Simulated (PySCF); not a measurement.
# C3H3ClN2Si: core binding energies at several levels of theory, part 4 of 4

PySCF 2.14.0. Atoms count from 0. The steps go on from the part before.

## (9) Core-electron binding energies: SCAN, X2C

The job: settings as JSON, then the geometry in Å.

```
{"job": {"kind": "xps", "basis": "def2-TZVP"}, "charge": 0, "multiplicity": 1}
N      0.608137     2.856667    -0.808260
C      0.557995     1.710123    -0.646426
Si     0.461047    -0.116587    -0.379592
C      1.695635    -0.537229     0.937522
N      2.434677    -0.838799     1.778509
C     -1.259308    -0.548884     0.229617
Cl    -2.403214    -0.129940    -1.075853
H      0.820341    -0.821134    -1.630760
H     -1.524006     0.021758     1.131476
H     -1.349244    -1.621455     0.455707
```

With the program's defaults for keys left out, this is: delta-SCF UKS SCAN, def2-TZVP on the ionised atom, pcseg-1 elsewhere, spin-free X2C.

Log:

```text
ground state, core basis on atom 0 (N), 138 functions
  cycle   1  E = -977.03314837  |g| = 4.92e-01
  cycle   2  E = -976.64284398  |g| = 1.34e+00
  cycle   3  E = -977.08693613  |g| = 2.36e-01
  cycle   4  E = -977.10037458  |g| = 2.97e-02
  cycle   5  E = -977.10042496  |g| = 2.78e-02
  cycle   6  E = -977.10058742  |g| = 9.96e-03
  cycle   7  E = -977.10060651  |g| = 2.54e-03
  cycle   8  E = -977.10060731  |g| = 1.06e-03
  cycle   9  E = -977.10060726  |g| = 1.76e-04
  E(ground) = -977.14325410 Eh
hole in N 1s of atom 0
  cycle   1  E = -961.47557651  |g| = 1.78e+00
  cycle   2  E = -956.25816992  |g| = 2.62e+00
  cycle   3  E = -958.08638048  |g| = 1.77e+00
  cycle   4  E = -961.97896019  |g| = 5.66e-01
  cycle   5  E = -961.93944839  |g| = 6.54e-01
  cycle   6  E = -962.15507491  |g| = 8.93e-02
  cycle   7  E = -962.15574928  |g| = 8.56e-02
  cycle   8  E = -962.15871698  |g| = 3.33e-02
  cycle   9  E = -962.15925489  |g| = 1.29e-02
  cycle  10  E = -962.15948290  |g| = 7.21e-03
  cycle  11  E = -962.15957407  |g| = 2.96e-03
  cycle  12  E = -962.15958571  |g| = 1.63e-03
  cycle  13  E = -962.15958796  |g| = 5.97e-04
  cycle  14  E = -962.15958864  |g| = 1.26e-04
  E(ion) = -962.20155903 Eh   <S^2> = 0.8262   hole on atom = 1.000   binding energy = 406.584 eV
ground state, core basis on atom 1 (C), 138 functions
  cycle   1  E = -977.09099243  |g| = 2.44e-02
  cycle   2  E = -977.09008153  |g| = 6.77e-02
  cycle   3  E = -977.09110481  |g| = 8.80e-03
  cycle   4  E = -977.09112197  |g| = 3.70e-03
  cycle   5  E = -977.09112586  |g| = 2.31e-03
  cycle   6  E = -977.09112533  |g| = 3.73e-04
  E(ground) = -977.13710422 Eh
hole in C 1s of atom 1
  cycle   1  E = -965.79413775  |g| = 1.46e+00
  cycle   2  E = -959.79192743  |g| = 2.56e+00
  cycle   3  E = -961.44593975  |g| = 1.94e+00
  cycle   4  E = -965.93728498  |g| = 9.03e-01
  cycle   5  E = -966.28642454  |g| = 2.96e-01
  cycle   6  E = -966.25580954  |g| = 3.69e-01
  cycle   7  E = -966.32540749  |g| = 5.96e-02
  cycle   8  E = -966.32712439  |g| = 2.75e-02
  cycle   9  E = -966.32755857  |g| = 1.36e-02
  cycle  10  E = -966.32771164  |g| = 5.73e-03
  cycle  11  E = -966.32778030  |g| = 3.67e-03
  cycle  12  E = -966.32782724  |g| = 2.21e-03
  cycle  13  E = -966.32783799  |g| = 6.26e-04
  cycle  14  E = -966.32783846  |g| = 2.61e-04
  E(ion) = -966.37105387 Eh   <S^2> = 0.8170   hole on atom = 1.000   binding energy = 292.959 eV
ground state, core basis on atom 2 (Si), 140 functions
  cycle   1  E = -977.11794046  |g| = 6.06e-02
  cycle   2  E = -977.11246751  |g| = 1.61e-01
  cycle   3  E = -977.11845638  |g| = 3.03e-02
  cycle   4  E = -977.11863129  |g| = 6.16e-03
  cycle   5  E = -977.11864164  |g| = 3.93e-03
  cycle   6  E = -977.11864294  |g| = 1.29e-03
  cycle   7  E = -977.11864423  |g| = 3.35e-04
  E(ground) = -977.12155105 Eh
hole in Si 1s of atom 2
  cycle   1  E = -908.08334193  |g| = 2.96e+00
  cycle   2  E = -906.84718987  |g| = 2.41e+00
  cycle   3  E = -906.76006143  |g| = 2.03e+00
  cycle   4  E = -908.83073239  |g| = 6.33e-01
  cycle   5  E = -908.98152086  |g| = 2.54e-01
  cycle   6  E = -909.01581577  |g| = 8.21e-02
  cycle   7  E = -909.01849015  |g| = 4.61e-02
  cycle   8  E = -909.01922174  |g| = 2.51e-02
  cycle   9  E = -909.01951588  |g| = 5.20e-03
  cycle  10  E = -909.01953254  |g| = 1.16e-03
  cycle  11  E = -909.01953347  |g| = 5.78e-04
  cycle  12  E = -909.01953253  |g| = 2.87e-04
  E(ion) = -909.03033341 Eh   <S^2> = 0.7521   hole on atom = 1.000   binding energy = 1852.856 eV
hole in Si 2p of atom 2
  cycle   1  E = -972.76178032  |g| = 1.19e+00
  cycle   2  E = -971.74427754  |g| = 1.69e+00
  cycle   3  E = -972.39589412  |g| = 1.19e+00
  cycle   4  E = -973.04785733  |g| = 2.70e-01
  cycle   5  E = -973.07624745  |g| = 9.82e-02
  cycle   6  E = -973.08121653  |g| = 3.83e-02
  cycle   7  E = -973.08190838  |g| = 1.61e-02
  cycle   8  E = -973.08198451  |g| = 1.04e-02
  cycle   9  E = -973.08203487  |g| = 1.94e-03
  cycle  10  E = -973.08203690  |g| = 3.75e-04
  E(ion) = -973.09686745 Eh   <S^2> = 0.7519   hole on atom = 1.003   binding energy = 109.517 eV
  2p3/2 = 109.349 eV   2p1/2 = 109.962 eV
ground state, core basis on atom 5 (C), 138 functions
  cycle   1  E = -977.09074853  |g| = 2.42e-02
  cycle   2  E = -977.09078830  |g| = 1.94e-02
  cycle   3  E = -977.09088214  |g| = 6.26e-03
  cycle   4  E = -977.09088423  |g| = 4.38e-03
  cycle   5  E = -977.09088868  |g| = 1.53e-03
  cycle   6  E = -977.09089068  |g| = 3.04e-04
  E(ground) = -977.13449273 Eh
hole in C 1s of atom 5
  cycle   1  E = -965.75015554  |g| = 1.47e+00
  cycle   2  E = -962.75494235  |g| = 2.33e+00
  cycle   3  E = -963.73461998  |g| = 1.94e+00
  cycle   4  E = -966.21044067  |g| = 4.49e-01
  cycle   5  E = -966.22674434  |g| = 4.03e-01
  cycle   6  E = -966.29433567  |g| = 2.03e-01
  cycle   7  E = -966.31289931  |g| = 3.74e-02
  cycle   8  E = -966.31293163  |g| = 3.87e-02
  cycle   9  E = -966.31363758  |g| = 6.11e-03
  cycle  10  E = -966.31366574  |g| = 2.40e-03
  cycle  11  E = -966.31367352  |g| = 1.41e-03
  cycle  12  E = -966.31367644  |g| = 5.85e-04
  cycle  13  E = -966.31367587  |g| = 1.50e-04
  E(ion) = -966.35359252 Eh   <S^2> = 0.7762   hole on atom = 1.000   binding energy = 293.363 eV
ground state, core basis on atom 6 (Cl), 140 functions
  cycle   1  E = -977.09789911  |g| = 4.08e-02
  cycle   2  E = -977.09771744  |g| = 3.95e-02
  cycle   3  E = -977.09791920  |g| = 2.76e-02
  cycle   4  E = -977.09807033  |g| = 1.12e-02
  cycle   5  E = -977.09810061  |g| = 2.13e-03
  cycle   6  E = -977.09810215  |g| = 3.54e-04
  E(ground) = -977.12804640 Eh
hole in Cl 1s of atom 6
  cycle   1  E = -871.85606783  |g| = 3.72e+00
  cycle   2  E = -870.45420662  |g| = 2.13e+00
  cycle   3  E = -861.30681825  |g| = 3.27e+00
  cycle   4  E = -872.48489240  |g| = 9.42e-01
  cycle   5  E = -872.57926579  |g| = 8.72e-01
  cycle   6  E = -872.90589011  |g| = 2.84e-01
  cycle   7  E = -872.93802394  |g| = 1.46e-01
  cycle   8  E = -872.94196240  |g| = 1.35e-01
  cycle   9  E = -872.95027339  |g| = 3.09e-02
  cycle  10  E = -872.95070782  |g| = 5.10e-03
  cycle  11  E = -872.95072017  |g| = 1.52e-03
  cycle  12  E = -872.95072123  |g| = 5.60e-04
  cycle  13  E = -872.95072308  |g| = 1.15e-04
  E(ion) = -872.99139534 Eh   <S^2> = 0.7524   hole on atom = 1.000   binding energy = 2833.703 eV
hole in Cl 2p of atom 6
  cycle   1  E = -968.98983136  |g| = 1.62e+00
  cycle   2  E = -967.16925042  |g| = 1.71e+00
  cycle   3  E = -966.76477260  |g| = 2.06e+00
  cycle   4  E = -969.26615212  |g| = 5.46e-01
  cycle   5  E = -969.37752227  |g| = 3.43e-01
  cycle   6  E = -969.42011756  |g| = 2.03e-01
  cycle   7  E = -969.43980671  |g| = 5.64e-02
  cycle   8  E = -969.44154525  |g| = 1.33e-02
  cycle   9  E = -969.44160139  |g| = 9.60e-03
  cycle  10  E = -969.44163896  |g| = 4.35e-03
  cycle  11  E = -969.44164631  |g| = 6.68e-04
  cycle  12  E = -969.44164628  |g| = 1.97e-04
  E(ion) = -969.48055937 Eh   <S^2> = 0.7514   hole on atom = 1.001   binding energy = 208.099 eV
  2p3/2 = 207.494 eV   2p1/2 = 209.116 eV
```

Run time: 34 s. Hardware: 1 thread of Arm Neoverse V2, shared host; peak memory 0.55 GiB.

The holes in one table. −ε is the ground-state orbital energy:

```
       hole  stands for                  environment  ΔSCF (eV; 2p as the shell's mean)  −ε (eV)   ⟨S²⟩
  N1s on N0      N0, N4             nitrile nitrogen                             406.58    387.0  0.826
  C1s on C1      C1, C3               nitrile carbon                             292.96    275.0  0.817
Si1s on Si2         Si2     silicon bonded to 3 C, H                            1852.86   1796.8  0.752
Si2p on Si2         Si2     silicon bonded to 3 C, H                             109.55     98.7  0.752
  C1s on C5          C5  sp3 CH2 bonded to Cl and Si                             293.36    276.2  0.776
Cl1s on Cl6         Cl6         chlorine bonded to C                            2833.70   2765.3  0.752
Cl2p on Cl6         Cl6         chlorine bonded to C                             208.03    194.5  0.751
```

Each hole run stands for the others of its class of like atoms.

With the spin-orbit splitting: Si2 2p3/2 109.35, 2p1/2 109.96 eV; Cl6 2p3/2 207.49, 2p1/2 209.12 eV. The table gives each 2p level as the mean over the whole 2p shell (two parts 2p3/2, one part 2p1/2), which differs a little from the single hole in the log.

## (10) X-ray photoelectron lines: SCAN, non-relativistic

Settings changed since step 9:

```diff
@@ -1,2 +1,2 @@
-{"job": {"kind": "xps", "basis": "def2-TZVP"}, "charge": 0, "multiplicity": 1}
+{"job": {"kind": "xps", "x2c": false}, "charge": 0, "multiplicity": 1}
 N      0.608137     2.856667    -0.808260
```

Level: delta-SCF UKS SCAN, pcX-2 on the ionised atom, pcseg-1 elsewhere, non-relativistic.

Log:

```text
ground state, core basis on atom 0 (N), 152 functions
  cycle   1  E = -975.12610628  |g| = 4.91e-01
  cycle   2  E = -974.74204437  |g| = 1.34e+00
  cycle   3  E = -975.17902240  |g| = 2.35e-01
  cycle   4  E = -975.19210587  |g| = 3.27e-02
  cycle   5  E = -975.19217745  |g| = 2.97e-02
  cycle   6  E = -975.19235496  |g| = 1.09e-02
  cycle   7  E = -975.19237976  |g| = 3.66e-03
  cycle   8  E = -975.19238285  |g| = 1.20e-03
  cycle   9  E = -975.19238306  |g| = 1.72e-04
  E(ground) = -975.23490466 Eh
hole in N 1s of atom 0
  cycle   1  E = -959.57342541  |g| = 1.84e+00
  cycle   2  E = -954.31395894  |g| = 2.83e+00
  cycle   3  E = -956.35810434  |g| = 1.72e+00
  cycle   4  E = -960.07384608  |g| = 6.17e-01
  cycle   5  E = -959.04897296  |g| = 1.27e+00
  cycle   6  E = -960.25533124  |g| = 2.11e-01
  cycle   7  E = -960.27737699  |g| = 5.29e-02
  cycle   8  E = -960.27851523  |g| = 3.98e-02
  cycle   9  E = -960.27901328  |g| = 2.92e-02
  cycle  10  E = -960.27948495  |g| = 1.07e-02
  cycle  11  E = -960.27958901  |g| = 9.44e-03
  cycle  12  E = -960.27965147  |g| = 3.59e-03
  cycle  13  E = -960.27966316  |g| = 1.24e-03
  cycle  14  E = -960.27966404  |g| = 4.91e-04
  E(ion) = -960.32161087 Eh   <S^2> = 0.8292   hole on atom = 1.000   binding energy = 405.811 eV
ground state, core basis on atom 1 (C), 152 functions
  cycle   1  E = -975.18281085  |g| = 4.13e-02
  cycle   2  E = -975.18240130  |g| = 4.65e-02
  cycle   3  E = -975.18245368  |g| = 4.33e-02
  cycle   4  E = -975.18287429  |g| = 7.00e-03
  cycle   5  E = -975.18288370  |g| = 3.96e-03
  cycle   6  E = -975.18288866  |g| = 3.85e-04
  E(ground) = -975.22875377 Eh
hole in C 1s of atom 1
  cycle   1  E = -963.88841219  |g| = 1.50e+00
  cycle   2  E = -957.80864174  |g| = 2.74e+00
  cycle   3  E = -959.64953559  |g| = 1.92e+00
  cycle   4  E = -964.03208485  |g| = 9.42e-01
  cycle   5  E = -964.16292498  |g| = 6.23e-01
  cycle   6  E = -964.42600447  |g| = 1.52e-01
  cycle   7  E = -964.40128604  |g| = 2.77e-01
  cycle   8  E = -964.43775391  |g| = 4.05e-02
  cycle   9  E = -964.43869946  |g| = 1.88e-02
  cycle  10  E = -964.43895922  |g| = 9.26e-03
  cycle  11  E = -964.43906828  |g| = 6.08e-03
  cycle  12  E = -964.43915741  |g| = 3.69e-03
  cycle  13  E = -964.43918314  |g| = 1.93e-03
  cycle  14  E = -964.43918895  |g| = 6.17e-04
  cycle  15  E = -964.43919032  |g| = 2.40e-04
  E(ion) = -964.48256315 Eh   <S^2> = 0.8277   hole on atom = 1.000   binding energy = 292.419 eV
ground state, core basis on atom 2 (Si), 163 functions
  cycle   1  E = -975.21859772  |g| = 4.12e-02
  cycle   2  E = -975.21582494  |g| = 1.14e-01
  cycle   3  E = -975.21886081  |g| = 1.44e-02
  cycle   4  E = -975.21889670  |g| = 7.07e-03
  cycle   5  E = -975.21890411  |g| = 4.70e-03
  cycle   6  E = -975.21890701  |g| = 6.12e-04
  cycle   7  E = -975.21890822  |g| = 1.83e-04
  E(ground) = -975.22245832 Eh
hole in Si 1s of atom 2
  cycle   1  E = -906.36962863  |g| = 4.32e+00
  cycle   2  E = -905.15875866  |g| = 2.74e+00
  cycle   3  E = -904.54230806  |g| = 2.27e+00
  cycle   4  E = -907.07711602  |g| = 8.61e-01
  cycle   5  E = -907.36259257  |g| = 3.29e-01
  cycle   6  E = -907.41643598  |g| = 9.33e-02
  cycle   7  E = -907.41847700  |g| = 7.34e-02
  cycle   8  E = -907.42054858  |g| = 3.47e-02
  cycle   9  E = -907.42111088  |g| = 7.35e-03
  cycle  10  E = -907.42113755  |g| = 1.70e-03
  cycle  11  E = -907.42114104  |g| = 6.84e-04
  cycle  12  E = -907.42114006  |g| = 3.21e-04
  E(ion) = -907.43146484 Eh   <S^2> = 0.7524   hole on atom = 1.000   binding energy = 1844.687 eV
hole in Si 2p of atom 2
  cycle   1  E = -970.86419479  |g| = 1.24e+00
  cycle   2  E = -969.87639783  |g| = 1.73e+00
  cycle   3  E = -970.50752922  |g| = 1.19e+00
  cycle   4  E = -971.15653220  |g| = 2.71e-01
  cycle   5  E = -971.18382742  |g| = 1.02e-01
  cycle   6  E = -971.18918216  |g| = 3.70e-02
  cycle   7  E = -971.18978148  |g| = 1.80e-02
  cycle   8  E = -971.18986972  |g| = 1.24e-02
  cycle   9  E = -971.18994018  |g| = 2.28e-03
  cycle  10  E = -971.18994271  |g| = 4.14e-04
  E(ion) = -971.20435050 Eh   <S^2> = 0.7522   hole on atom = 1.003   binding energy = 109.338 eV
  2p3/2 = 109.168 eV   2p1/2 = 109.787 eV
ground state, core basis on atom 5 (C), 152 functions
  cycle   1  E = -975.18124166  |g| = 4.43e-02
  cycle   2  E = -975.18124758  |g| = 2.33e-02
  cycle   3  E = -975.18119686  |g| = 2.81e-02
  cycle   4  E = -975.18133800  |g| = 1.31e-02
  cycle   5  E = -975.18137835  |g| = 2.24e-03
  cycle   6  E = -975.18138014  |g| = 3.09e-04
  E(ground) = -975.22494244 Eh
hole in C 1s of atom 5
  cycle   1  E = -963.84307650  |g| = 1.51e+00
  cycle   2  E = -960.78389731  |g| = 2.51e+00
  cycle   3  E = -963.11194126  |g| = 1.46e+00
  cycle   4  E = -964.34570822  |g| = 4.14e-01
  cycle   5  E = -964.33451829  |g| = 4.31e-01
  cycle   6  E = -964.40954723  |g| = 1.62e-01
  cycle   7  E = -964.42265686  |g| = 1.81e-02
  cycle   8  E = -964.42255156  |g| = 2.51e-02
  cycle   9  E = -964.42282948  |g| = 7.55e-03
  cycle  10  E = -964.42286259  |g| = 2.05e-03
  cycle  11  E = -964.42286895  |g| = 1.07e-03
  cycle  12  E = -964.42287074  |g| = 5.73e-04
  cycle  13  E = -964.42287087  |g| = 1.59e-04
  E(ion) = -964.46290568 Eh   <S^2> = 0.7778   hole on atom = 1.000   binding energy = 292.850 eV
ground state, core basis on atom 6 (Cl), 163 functions
  cycle   1  E = -975.20202487  |g| = 3.34e-02
  cycle   2  E = -975.20201742  |g| = 1.88e-02
  cycle   3  E = -975.20196287  |g| = 2.36e-02
  cycle   4  E = -975.20207456  |g| = 9.21e-03
  cycle   5  E = -975.20209356  |g| = 1.84e-03
  cycle   6  E = -975.20209586  |g| = 4.95e-04
  E(ground) = -975.23122022 Eh
hole in Cl 1s of atom 6
  cycle   1  E = -870.35142082  |g| = 5.42e+00
  cycle   2  E = -869.02315907  |g| = 2.52e+00
  cycle   3  E = -857.41486089  |g| = 3.90e+00
  cycle   4  E = -870.99460156  |g| = 1.07e+00
  cycle   5  E = -870.97301901  |g| = 1.12e+00
  cycle   6  E = -871.53532103  |g| = 2.87e-01
  cycle   7  E = -871.55868563  |g| = 2.00e-01
  cycle   8  E = -871.57076842  |g| = 1.31e-01
  cycle   9  E = -871.57869396  |g| = 2.81e-02
  cycle  10  E = -871.57905401  |g| = 3.68e-03
  cycle  11  E = -871.57905944  |g| = 1.55e-03
  cycle  12  E = -871.57906258  |g| = 4.24e-04
  E(ion) = -871.61731666 Eh   <S^2> = 0.7528   hole on atom = 1.000   binding energy = 2819.478 eV
hole in Cl 2p of atom 6
  cycle   1  E = -967.10656635  |g| = 1.69e+00
  cycle   2  E = -965.29044775  |g| = 1.80e+00
  cycle   3  E = -965.12100127  |g| = 1.94e+00
  cycle   4  E = -967.43602071  |g| = 4.66e-01
  cycle   5  E = -967.52711822  |g| = 2.67e-01
  cycle   6  E = -967.54481375  |g| = 2.07e-01
  cycle   7  E = -967.56329717  |g| = 7.48e-02
  cycle   8  E = -967.56519880  |g| = 4.65e-02
  cycle   9  E = -967.56620567  |g| = 6.79e-03
  cycle  10  E = -967.56622886  |g| = 2.16e-03
  cycle  11  E = -967.56622949  |g| = 6.51e-04
  cycle  12  E = -967.56623100  |g| = 1.62e-04
  E(ion) = -967.60485569 Eh   <S^2> = 0.7516   hole on atom = 1.001   binding energy = 207.524 eV
  2p3/2 = 206.911 eV   2p1/2 = 208.538 eV
```

Run time: 36 s. Hardware: 1 thread of Arm Neoverse V2, shared host; peak memory 0.62 GiB.

The holes in one table. −ε is the ground-state orbital energy:

```
       hole  stands for                  environment  ΔSCF (eV; 2p as the shell's mean)  −ε (eV)   ⟨S²⟩
  N1s on N0      N0, N4             nitrile nitrogen                             405.81    386.9  0.829
  C1s on C1      C1, C3               nitrile carbon                             292.42    275.0  0.828
Si1s on Si2         Si2     silicon bonded to 3 C, H                            1844.69   1791.7  0.752
Si2p on Si2         Si2     silicon bonded to 3 C, H                             109.37     98.7  0.752
  C1s on C5          C5  sp3 CH2 bonded to Cl and Si                             292.85    276.2  0.778
Cl1s on Cl6         Cl6         chlorine bonded to C                            2819.48   2754.5  0.753
Cl2p on Cl6         Cl6         chlorine bonded to C                             207.45    194.2  0.752
```

Each hole run stands for the others of its class of like atoms.

With the spin-orbit splitting: Si2 2p3/2 109.17, 2p1/2 109.79 eV; Cl6 2p3/2 206.91, 2p1/2 208.54 eV. The table gives each 2p level as the mean over the whole 2p shell (two parts 2p3/2, one part 2p1/2), which differs a little from the single hole in the log.

## (11) Outcome

The summary covers parts 1 to 4.

| quantity | value |
| --- | --- |
| point group | C1 |
| rotational constants (main isotopes) | 2.39, 1.15, 0.82 GHz |
| C1s binding energies, SCAN/pcX-2 | C5 292.95, C1 292.52 eV |
| N1s binding energies, SCAN/pcX-2 | N0 406.02 eV |
| Si1s binding energies, SCAN/pcX-2 | Si2 1849.03 eV |
| Si2p binding energies, SCAN/pcX-2 | Si2 109.33 eV |
| Cl1s binding energies, SCAN/pcX-2 | Cl6 2829.52 eV |
| Cl2p binding energies, SCAN/pcX-2 | Cl6 207.47 eV |
| C1s binding energies, B3LYP/pcX-2 | C5 292.89, C1 292.65 eV |
| N1s binding energies, B3LYP/pcX-2 | N0 406.09 eV |
| Si1s binding energies, B3LYP/pcX-2 | Si2 1847.69 eV |
| Si2p binding energies, B3LYP/pcX-2 | Si2 109.32 eV |
| Cl1s binding energies, B3LYP/pcX-2 | Cl6 2827.15 eV |
| Cl2p binding energies, B3LYP/pcX-2 | Cl6 207.04 eV |
| C1s binding energies, PBE0/pcX-2 | C5 292.44, C1 292.11 eV |
| N1s binding energies, PBE0/pcX-2 | N0 405.59 eV |
| Si1s binding energies, PBE0/pcX-2 | Si2 1846.87 eV |
| Si2p binding energies, PBE0/pcX-2 | Si2 109.01 eV |
| Cl1s binding energies, PBE0/pcX-2 | Cl6 2826.56 eV |
| Cl2p binding energies, PBE0/pcX-2 | Cl6 206.88 eV |
| C1s binding energies, PBE/pcX-2 | C5 291.97, C1 291.56 eV |
| N1s binding energies, PBE/pcX-2 | N0 405.07 eV |
| Si1s binding energies, PBE/pcX-2 | Si2 1845.53 eV |
| Si2p binding energies, PBE/pcX-2 | Si2 108.49 eV |
| Cl1s binding energies, PBE/pcX-2 | Cl6 2825.06 eV |
| Cl2p binding energies, PBE/pcX-2 | Cl6 206.41 eV |
| Si1s binding energies, HF/pcX-2 | Si2 1850.29 eV |
| Si2p binding energies, HF/pcX-2 | Si2 109.15 eV |
| C1s binding energies, HF/pcX-2 (standing for 1 of 3 atoms) | C5 292.84 eV |
| Cl1s binding energies, HF/pcX-2 | Cl6 2830.52 eV |
| Cl2p binding energies, HF/pcX-2 | Cl6 206.89 eV |
| C1s binding energies, SCAN/pcX-1 | C5 292.95, C1 292.55 eV |
| N1s binding energies, SCAN/pcX-1 | N0 406.08 eV |
| Si1s binding energies, SCAN/pcX-1 | Si2 1849.15 eV |
| Si2p binding energies, SCAN/pcX-1 | Si2 109.55 eV |
| Cl1s binding energies, SCAN/pcX-1 | Cl6 2829.55 eV |
| Cl2p binding energies, SCAN/pcX-1 | Cl6 207.58 eV |
| C1s binding energies, SCAN/def2-TZVP | C5 293.36, C1 292.96 eV |
| N1s binding energies, SCAN/def2-TZVP | N0 406.58 eV |
| Si1s binding energies, SCAN/def2-TZVP | Si2 1852.86 eV |
| Si2p binding energies, SCAN/def2-TZVP | Si2 109.55 eV |
| Cl1s binding energies, SCAN/def2-TZVP | Cl6 2833.70 eV |
| Cl2p binding energies, SCAN/def2-TZVP | Cl6 208.03 eV |
| C1s binding energies, SCAN/pcX-2, non-relativistic | C5 292.85, C1 292.42 eV |
| N1s binding energies, SCAN/pcX-2, non-relativistic | N0 405.81 eV |
| Si1s binding energies, SCAN/pcX-2, non-relativistic | Si2 1844.69 eV |
| Si2p binding energies, SCAN/pcX-2, non-relativistic | Si2 109.37 eV |
| Cl1s binding energies, SCAN/pcX-2, non-relativistic | Cl6 2819.48 eV |
| Cl2p binding energies, SCAN/pcX-2, non-relativistic | Cl6 207.45 eV |

In words: Single values in the summary come from the first sound run of each kind (SCAN/pcX-2), which need not be the best level. The start of the PBE0/def2-SVP relaxation was shaken at random by about 0.01 Å, so part of the energy gained, and of the first lengths quoted, undoes that. Relaxing lowered the energy by 0.335 eV in 8 steps; the close pair that moved most is Si2–C3, from 1.918 to 1.854 Å. No frequency check was run at this level, so the end point may be a saddle. At SCAN/pcX-2: The C1s levels kept as sound span 0.43 eV, from C1 (nitrile carbon) up to C5 (sp3 CH2 bonded to Cl and Si). At B3LYP/pcX-2: C5 (sp3 CH2 bonded to Cl and Si) binds its C1s electron 0.24 eV more tightly than C1 (nitrile carbon). At SCAN/pcX-1: C5 (sp3 CH2 bonded to Cl and Si) binds its C1s electron 0.39 eV more tightly than C1 (nitrile carbon). At SCAN/def2-TZVP: C5 (sp3 CH2 bonded to Cl and Si) binds its C1s electron 0.40 eV more tightly than C1 (nitrile carbon). At SCAN/pcX-2, non-relativistic: C5 (sp3 CH2 bonded to Cl and Si) binds its C1s electron 0.43 eV more tightly than C1 (nitrile carbon).
